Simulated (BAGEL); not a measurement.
**singlet [GaNH3]+, step by step**

Wanted: the energy (singlet [GaNH3]+, HF/def2-SVP), then the energy (doublet GaNH3, NEVPT2(3,3)/def2-SVP), then the energy (doublet GaNH3, CASPT2(3,3)/def2-SVP) of GaH3N. 

The calculation is run with BAGEL 1.2.2.

3 further runs of the same task are left out: 3 set aside as unsound or not needed.

## 1. The molecule

The species is [GaNH3]+ (5 atoms), meant as a singlet with charge +1. As SMILES of the parent species, `[NH2][GaH]`. One bond was lengthened or shortened from a relaxed shape. That shape belongs to the parent species and isn't relaxed for this state.

Bond lengths: N1–Ga2 1.825 Å, N1–H3 1.008 Å, N1–H4 0.855 Å, Ga2–H5 1.594 Å. Angles: N1–Ga2–H5 116.9°, Ga2–N1–H3 123.8°, Ga2–N1–H4 124.3°, H3–N1–H4 111.9°.

## 2. A single-point energy at HF/def2-SVP (density fitting with svp-jkfit) (run 1)

input.json

```json
{ "bagel" : [

{
  "title" : "molecule",
  "basis" : "svp",
  "df_basis" : "svp-jkfit",
  "angstrom" : true,
  "geometry" : [
    { "atom" : "N", "xyz" : [   -0.197399,   -0.816763,    0.134778 ] },
    { "atom" : "Ga", "xyz" : [    0.830001,    0.650137,    0.487078 ] },
    { "atom" : "H", "xyz" : [   -0.932299,   -0.834063,   -0.555022 ] },
    { "atom" : "H", "xyz" : [   -0.115200,   -1.569300,    0.532000 ] },
    { "atom" : "H", "xyz" : [    0.522701,    1.965137,   -0.360022 ] }
  ]
},
{ "title" : "hf", "charge" : 1 },
{ "title" : "print", "file" : "orbitals.molden", "orbitals" : true }

]}
```

The run is started by

```sh
$ BAGEL_NUM_THREADS=1 BAGEL input.json > input.out
```

Output:

```text
* using 1 threads per process

  ===============================================================
  ===============================================================

  *** Geometry ***

  { "atom" : "N", "xyz" : [     -0.373030,     -1.543458,      0.254694 ] },
  { "atom" : "Ga", "xyz" : [      1.568475,      1.228581,      0.920444 ] },
  { "atom" : "H", "xyz" : [     -1.761790,     -1.576151,     -1.048840 ] },
  { "atom" : "H", "xyz" : [     -0.217696,     -2.965547,      1.005334 ] },
  { "atom" : "H", "xyz" : [      0.987762,      3.713571,     -0.680343 ] },

  Number of auxiliary basis functions:      397

  Since a DF basis is specified, we compute 2- and 3-index integrals:
    o Being stored without compression. Storage requirement is 0.012 GB

  Number of basis functions:       61
  Number of electrons      :       41

    * METHOD: MOLECULE                             0.09

  *** RHF ***

  === Nuclear Repulsion ===
    96.4210006044

      * DIIS with orbital gradients will be used.

  === RHF iteration (svp) ===
      0      -1978.64595663          0.02554623           0.02
      1      -1978.74697540          0.01989326           0.02
      2      -1978.82358454          0.00174001           0.02
      3      -1978.82496015          0.00043045           0.02
      4      -1978.82501372          0.00018465           0.02
      5      -1978.82502337          0.00003385           0.02
      6      -1978.82502412          0.00000961           0.02
      7      -1978.82502419          0.00000292           0.02
      8      -1978.82502420          0.00000107           0.02
      9      -1978.82502420          0.00000049           0.02
     10      -1978.82502420          0.00000018           0.02
     11      -1978.82502420          0.00000005           0.02
     12      -1978.82502420          0.00000002           0.02
     13      -1978.82502420          0.00000001           0.02
    * SCF iteration converged.

    * Permanent dipole moment:
           (   -0.660856,    -0.213494,    -0.535556) a.u.

    * METHOD: HF                                   0.37

    * METHOD: PRINT                                0.00

  ===============================================================
```

Wall time 0.74 s (1 thread of Intel Xeon 6975P-C (Granite Rapids), shared host); peak memory 0.078 GiB.

## 3. Doublet neutral GaNH3: a single-point energy at NEVPT2(3,3)/def2-SVP (density fitting with svp-jkfit) (run 2)

calc.json

```json
{ "bagel": [

{
  "title": "molecule",
  "basis": "svp",
  "df_basis": "svp-jkfit",
  "angstrom": true,
  "geometry": [
    { "atom": "N", "xyz": [   -0.197399,   -0.816763,    0.134778 ] },
    { "atom": "Ga", "xyz": [    0.830001,    0.650137,    0.487078 ] },
    { "atom": "H", "xyz": [   -0.932299,   -0.834063,   -0.555022 ] },
    { "atom": "H", "xyz": [   -0.115200,   -1.569300,    0.532000 ] },
    { "atom": "H", "xyz": [    0.522701,    1.965137,   -0.360022 ] }
  ]
},
{ "title": "hf", "charge": 1 },
{ "title": "casscf", "nstate": 1, "nact": 3, "nclosed": 19, "nspin": 1, "active": [16, 21, 27], "maxiter": 200, "natocc": true },
{
  "title": "nevpt2",
  "nstate": 1,
  "nact": 3,
  "nclosed": 19,
  "nspin": 1,
  "active": [16, 21, 27],
  "maxiter": 200,
  "natocc": true,
  "ncore": 10
},
{ "title": "print", "file": "orbitals.molden", "orbitals": true }

]}
```

The run is started by

```sh
$ BAGEL_NUM_THREADS=1 BAGEL calc.json > calc.out
```

Output:

```text
* using 1 threads per process

  ===============================================================
  ===============================================================

  *** Geometry ***

  { "atom" : "N", "xyz" : [     -0.373030,     -1.543458,      0.254694 ] },
  { "atom" : "Ga", "xyz" : [      1.568475,      1.228581,      0.920444 ] },
  { "atom" : "H", "xyz" : [     -1.761790,     -1.576151,     -1.048840 ] },
  { "atom" : "H", "xyz" : [     -0.217696,     -2.965547,      1.005334 ] },
  { "atom" : "H", "xyz" : [      0.987762,      3.713571,     -0.680343 ] },

  Number of auxiliary basis functions:      397

  Since a DF basis is specified, we compute 2- and 3-index integrals:
    o Being stored without compression. Storage requirement is 0.012 GB

  Number of basis functions:       61
  Number of electrons      :       41

    * METHOD: MOLECULE                             0.09

  *** RHF ***

  === Nuclear Repulsion ===
    96.4210006044

      * DIIS with orbital gradients will be used.

  === RHF iteration (svp) ===
      0      -1978.64595663          0.02554623           0.02
      1      -1978.74697540          0.01989326           0.02
      2      -1978.82358454          0.00174001           0.02
[... 10 lines of this table left out ...]
     13      -1978.82502420          0.00000001           0.02
    * SCF iteration converged.

    * Permanent dipole moment:
           (   -0.660856,    -0.213494,    -0.535556) a.u.

    * METHOD: HF                                   0.37

  ---------------------------
      CASSCF calculation
  ---------------------------

    ==== Active orbitals : =====
         Orbital 16
         Orbital 21
         Orbital 27
    ============================

    * nstate   :      1
    * nclosed  :     19
    * nact     :      3
    * nvirt    :     39
  === CASSCF iteration (svp) ===

    * Using the second-order algorithm

      0  0     -1979.08600838     1.19e-02      0.01

      1  0     -1979.10465351     5.15e-04      0.12
[... 21 lines of this table left out ...]
     12  0     -1979.11756856     9.22e-09      0.11

    * Second-order optimization converged. *

     guess   0:   closed 1..                  open .1.

  === FCI iteration ===

      0  0     -1979.10450065     6.24e-02      0.00
      1  0     -1979.11756622     6.28e-04      0.00
      2  0     -1979.11756855     2.86e-05      0.00
      3  0     -1979.11756856     1.58e-06      0.00
      4  0     -1979.11756856     5.07e-08      0.00
      5  0     -1979.11756856     1.64e-09      0.00
      6  0 *   -1979.11756856     2.12e-11      0.00

     * ci vector, state   0, <S^2> = 0.7500
       2a.     0.9975693976
       .a2     0.0696630318

    * METHOD: CASSCF                               1.54

    * freezing 10 orbitals

  === DF-NEVPT2 calculation ===

    * 3-index integral transformation done
    * assembly done

      NEVPT2 correlation energy:   -0.3559670594      0.05

          (+0)     -0.2714851512
          (+0)'    -0.0260606384
          (+1)     -0.0080263857
          (+1)'    -0.0003277224
          (+2)     -0.0001892373
          (-1)     -0.0400602384
          (-1)'    -0.0003668228
          (-2)     -0.0094508631

      NEVPT2 total energy:       -1979.4735356172

    * METHOD: NEVPT2                               0.09

    * METHOD: PRINT                                0.00

  ===============================================================
```

It took 2.4 s on 1 thread of Intel Xeon 6975P-C (Granite Rapids), shared host; peak memory 0.14 GiB.

## 4. Doublet neutral GaNH3: a single-point energy at CASPT2(3,3)/def2-SVP (density fitting with svp-jkfit) (run 3)

Changes to input.json since step 2:

```diff
@@ -6,3 +6,3 @@
   "df_basis" : "svp-jkfit",
-  "angstrom" : true,
+  "angstrom" : "true",
   "geometry" : [
@@ -15,4 +15,31 @@
 },
-{ "title" : "hf", "charge" : 1 },
-{ "title" : "print", "file" : "orbitals.molden", "orbitals" : true }
+{
+  "title" : "hf",
+  "charge" : 1
+},
+{
+  "title" : "casscf",
+  "nstate" : 1,
+  "nact" : 3,
+  "nclosed" : 19,
+  "nspin" : 1,
+  "active" : [16, 21, 27],
+  "maxiter" : 200,
+  "natocc" : "true"
+},
+{
+  "title" : "print",
+  "file" : "orbitals.molden",
+  "orbitals" : "true"
+},
+{
+  "title" : "smith",
+  "method" : "caspt2",
+  "ms" : "true",
+  "xms" : "true",
+  "sssr" : "true",
+  "shift" : 0.2,
+  "shift_imag" : "true",
+  "ncore" : 10
+}
```

The run is started by

```sh
$ BAGEL_NUM_THREADS=1 BAGEL input.json > input.out
```

Output:

```text
* using 1 threads per process

  ===============================================================
  ===============================================================

  *** Geometry ***

  { "atom" : "N", "xyz" : [     -0.373030,     -1.543458,      0.254694 ] },
  { "atom" : "Ga", "xyz" : [      1.568475,      1.228581,      0.920444 ] },
  { "atom" : "H", "xyz" : [     -1.761790,     -1.576151,     -1.048840 ] },
  { "atom" : "H", "xyz" : [     -0.217696,     -2.965547,      1.005334 ] },
  { "atom" : "H", "xyz" : [      0.987762,      3.713571,     -0.680343 ] },

  Number of auxiliary basis functions:      397

  Since a DF basis is specified, we compute 2- and 3-index integrals:
    o Being stored without compression. Storage requirement is 0.012 GB

  Number of basis functions:       61
  Number of electrons      :       41

    * METHOD: MOLECULE                             0.09

  *** RHF ***

  === Nuclear Repulsion ===
    96.4210006044

      * DIIS with orbital gradients will be used.

[... 6 lines left out ...]
    * SCF iteration converged.
[... 1 line left out ...]
    * Permanent dipole moment:
[... 28 lines left out ...]
    * Second-order optimization converged. *
[... 13 lines left out ...]
     * ci vector, state   0, <S^2> = 0.7500
[... 16 lines left out ...]
    * Zeroth order energy : state  0       -1.7250991128
[... 4 lines left out ...]
       #      aibj      arbs      arbi      airj      risj      airs      arst      rist         Etot      error   time
[... 2 lines left out ...]
       0  -0.27183  -0.01121  -0.04201  -0.00898  -0.00026  -0.02311  -0.00035  -0.00030   -0.3580644  0.0032649   0.02
       1  -0.27219  -0.01132  -0.04223  -0.00912  -0.00029  -0.02399  -0.00037  -0.00033   -0.3598460  0.0006256   0.02
       2  -0.27224  -0.01132  -0.04219  -0.00913  -0.00030  -0.02404  -0.00038  -0.00033   -0.3599347  0.0001416   0.02
       3  -0.27223  -0.01132  -0.04219  -0.00913  -0.00030  -0.02406  -0.00037  -0.00033   -0.3599385  0.0000341   0.02
       4  -0.27223  -0.01132  -0.04219  -0.00913  -0.00030  -0.02406  -0.00037  -0.00033   -0.3599388  0.0000091   0.02
       5  -0.27223  -0.01132  -0.04219  -0.00913  -0.00030  -0.02406  -0.00037  -0.00033   -0.3599388  0.0000020   0.02
       6  -0.27223  -0.01132  -0.04219  -0.00913  -0.00030  -0.02406  -0.00037  -0.00033   -0.3599388  0.0000006   0.02

      ------------------------------------------------------------------------------------------------------------------

    * CASPT2 energy : state  0    -1979.4790629164
        w/o shift correction      -1979.4775073415
        reference weight              0.9082525049

    * METHOD: SMITH                                0.20

  ===============================================================
```

It took 2.5 s on 1 thread of Intel Xeon 6975P-C (Granite Rapids), shared host; peak memory 0.14 GiB.

## 5. Results

```
                                  quantity           value
          run 1, HF/def2-SVP: total energy  -1978.82502 Eh
           run 1, HF/def2-SVP: HOMO energy       -16.72 eV
           run 1, HF/def2-SVP: LUMO energy        -7.10 eV
         run 1, HF/def2-SVP: HOMO–LUMO gap         9.62 eV
doublet neutral GaNH3, run 2: total energy  -1979.47354 Eh
doublet neutral GaNH3, run 3: total energy  -1979.47906 Eh
```
